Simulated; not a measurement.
# TlBi: a single-point run

Aim: a sound single-point run of TlBi. The structure is shown as the input types it. The cell is built on a prototype (CsCl type) and needn't be the phase found in nature.

Method: density functional or hybrid calculation with the settings of its input, plane waves (as first typed).

11 further runs of the same task are left out: 6 for a known fault of the program, 5 that didn't finish.

**1. The starting structure**

Symmetry: Pm-3m, No. 221, cubic system. Conventional cell: a = 3.953 Å, b = 3.953 Å, c = 3.953 Å, α = 90.00°, β = 90.00°, γ = 90.00°. Tl (site symmetry m-3m) has 8 Bi at 3.42 Å as nearest neighbours. Around Bi (site symmetry m-3m) lie 8 Tl at 3.42 Å.

The input asks for a charge of -0.05 e on the cell.

Structure file:

```
CELL_PARAMETERS angstrom
3.95338 0.00000 0.00000
0.00000 3.95338 0.00000
0.00000 0.00000 3.95338
ATOMIC_POSITIONS crystal
Tl 0.00000 0.00000 0.00000
Bi 0.50000 0.50000 0.50000
```

**2. Running it**

Input file input.yaml:

```yaml
crystal:
  lattice:
    - [3.9533781935, 0.0, 0.0]
    - [0.0, 3.9533781935, 0.0]
    - [0.0, 0.0, 3.9533781935]
  atoms:
    - { symbol: Tl, position: [0.0, 0.0, 0.0] }
    - { symbol: Bi, position: [0.5, 0.5, 0.5] }
kpoints:
  mp_grid: { grid: [4, 4, 4] }
hamiltonian:
  xc: pbe
scf:
  occupations: { method: fermi_dirac, width: 0.02 }
  n_extra_bands: 4
  max_iter: 67
output:
  forces: true
  stress: true
  eigenvalues: true
total_charge: -0.05
```

Command:

```bash
$ dft run input.yaml --threads 4 --pin off --max-ram 3686MiB --backend cpu --events-out ev --progress --plain --runs-dir out
```

**Question.** How will this run end, and is anything wrong with its input?

This run ends as converged. Convergence says nothing about whether the input makes sense.

In the input, total_charge is -0.05. The typed charge changes the electron count, so this is no longer the system that was meant.

To check: delete total_charge (the default then holds).

Time and hardware: of two timed runs behind this (inputs of 2 atoms), the shorter took 3.8 s of wall time and the longer 3.9 s, on 4 threads (processor not recorded). For example: PBE single point, 3.8 s. The program was a development build.
